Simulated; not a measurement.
Working through a single point in a Gaussian basis of C₂H₉BOSi, SMILES BC(C)[SiH2]O

Computed with an electronic-structure code, Python API.

Input file `c2h9bosi.xyz`:
```text
14

B    -0.96810   -0.14920    1.40770
C    -0.00140    0.50540    0.33360
C     1.40770    0.41090    0.82810
Si   -0.11080   -0.38730   -1.30040
O    -1.78340   -0.21090   -1.90330
H    -0.93060   -1.22160    1.71930
H    -1.83240    0.57800    1.87180
H    -0.21400    1.59390    0.16460
H     2.14020    0.87800    0.14500
H     1.73590   -0.64930    1.03060
H     1.53990    0.96610    1.81910
H     0.11820   -1.82000   -1.08500
H     0.71530    0.18410   -2.28880
H    -1.82940   -0.70730   -2.71350
```

Typed at the interpreter:
```pycon
>>> import dft as az
>>> geometry = az.Crystal.molecule_from_extxyz("c2h9bosi.xyz")
>>> model = (
...     geometry.calculation()
...     .basis(gaussian="def2-SVP")
...     .correlation("ccsd")
... )
>>> report = model.session().plan(threads=1).execute().report

>>> print(f"E = {report['free_energy_ev']:.6f} eV = {report['free_energy_ev'] / 27.211386246:.7f} Ha")
E = -12788.211160 eV = -469.9580920 Ha
>>> print("converged:", report["converged"], " doubts:", report["published_state_doubts"] or "none")
converged: True  doubts: none
>>> print("correlation energy", round(report["free_energy_ev"] - report["reference_energy_ev"], 5), "eV")
correlation energy -19.73537 eV
>>> cluster = report["correlation"].get("coupled_cluster")
>>> if cluster:
...     print("cycles", cluster["cycles"], " T1 diagnostic", round(cluster["t1_diagnostic"], 4), " largest double", round(cluster["largest_double"], 4))
...
cycles 10  T1 diagnostic 0.0107  largest double 0.0208
```

Total energies depend on the basis set; only differences at equal settings carry meaning. The geometry is a force-field or estimated start, not a minimum of this method, and the basis set is short of its limit. Inner cores stay frozen, so this is valence correlation. Hardware and time: 13 s on 1 thread of Arm Neoverse V2, with other jobs on the host, peak memory 0.71 GiB.

(Lines on the test bed's own set-up are left out of the output.)
